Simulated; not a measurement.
**TiW2C3: what a guessed cell relaxes into**

Where does this trial cell of TiW2C3 go when cell and atoms are let free?

Computed with an electronic-structure code (DFT PBE, scalar-relativistic, plane waves, PAW, unless a step's input says otherwise).

## (1) Starting point

The structure is hexagonal, space group P-62m (No. 189). The conventional cell has a = 5.636 Å, b = 5.636 Å, c = 3.176 Å, α = 90.00°, β = 90.00°, γ = 120.00°. Ti (site symmetry -62m) has 6 C at 2.46 Å as nearest neighbours. Around W (site symmetry -6) lie 6 C at 2.46 Å. Around C (site symmetry m2m) lie 2 Ti at 2.46 Å and 4 W at 2.46 Å.

As a file:

```xyz
6
Lattice="5.6361 0.0000 0.0000 -2.8181 4.8810 0.0000 0.0000 0.0000 3.1757" Properties=species:S:1:pos:R:3 pbc="T T T"
Ti    0.0000    0.0000    0.0000
W     2.8181    1.6270    0.0000
W     0.0000    3.2540    0.0000
C    -1.8787    3.2540    1.5879
C     3.7574    0.0000    1.5879
C     0.9394    1.6270    1.5879
```

The start is an ordering of an alloy on its end members' structure types: elements ordered on the sites of the WC type, W/Ti on W (P-62m, No. 189).

## (2) The guess as it stands, on a coarse mesh

input.yaml reads:

```yaml
crystal:
  lattice:
    - [5.63610317, 0.0, 0.0]
    - [-2.81805158, 4.88100852, 0.0]
    - [0.0, 0.0, 3.17574839]
  atoms:
    - { symbol: Ti, position: [0.0, 0.0, 0.0] }
    - { symbol: W, position: [0.66666667, 0.33333333, 0.0] }
    - { symbol: W, position: [0.33333333, 0.66666667, 0.0] }
    - { symbol: C, position: [0.0, 0.66666667, 0.5] }
    - { symbol: C, position: [0.66666667, 0.0, 0.5] }
    - { symbol: C, position: [0.33333333, 0.33333333, 0.5] }
basis:
  ecutwfc: 420
kpoints:
  mp_grid: { grid: [6, 6, 6] }
hamiltonian:
  xc: pbe
scf:
  occupations: { method: gaussian, width: 0.1 }
  lower_state_search: "off"
output:
  forces: true
  stress: true
  eigenvalues: true
```

The run is started by

```
$ dft run input.yaml --threads 1 --pin off --max-ram 2560MiB --backend cpu --events-out ev --progress --plain --runs-dir out
```

The log of the run, cut to the lines that bear on the results:

```text
Warning: RAYON_NUM_THREADS=1 ignored (pool sized by the plan → 1); use --threads N
[...]
Pseudopotentials: kind: paw
Pseudopotential: Ti, paw, valence charge 12, recommended cutoff 420 eV (normal), Ti.paw
Pseudopotential: W, paw, valence charge 14, recommended cutoff 420 eV (normal), W.paw
Pseudopotential: C, paw, valence charge 4, recommended cutoff 420 eV (normal), C.paw
Functional definition: PBE
[...]
Crystal: 6 atoms, lattice volume = 87.364 Å³
Basis set: ecut = 420 eV, 1751 PW (Γ), exchange–correlation on 80×80×48 points (8 copies of the dense FFT grid, shifted against one another)
Bands: 32, of which v1, the nominal top of the filled ones, is band 26 counted from 1 (25 counted from 0)
Symmetry: 12 space group operations
[...]
SCF converged after 6 iterations
Free energy (F): -24017.299585 eV
[...]
E sigma→0 (E₀):  -24017.281620 eV
Entropy (-TS):   -0.035932 eV (-5.989 meV/atom)
Fermi energy:    12.016962 eV
[...]
--- Forces (eV/Å), atoms counted from 1 ---
  atom   1  Ti     0.00000000    -0.00000000     0.00000000
  atom   2  W      0.00000000     0.00000000    -0.00000000
  atom   3  W     -0.00000000    -0.00000000     0.00000000
  atom   4  C      0.49201077    -0.85218766     0.00000000
  atom   5  C     -0.98402154     0.00000000    -0.00000000
  atom   6  C      0.49201077     0.85218766    -0.00000000
[...]
--- Stress (GPa, compression-positive) ---
      -46.492439       0.000000       0.000000
        0.000000     -46.492439       0.000000
        0.000000       0.000000     -62.916089
  P = ⅓ Tr σ = -51.9670 GPa (-519.670 kbar)
--- Band table (eV; the first three rows and the last of 28) ---
[...]
```

It took 2.9 s on 1 thread of Intel Xeon 6975P-C (Granite Rapids), shared host; peak memory 0.41 GiB.

The probe gives pressure -52.0 GPa, largest force 0.98 eV/Å, gap on this mesh none (metal). A guess like this is first relaxed loosely on the coarse mesh.

(Continued in part 2 of 3.)
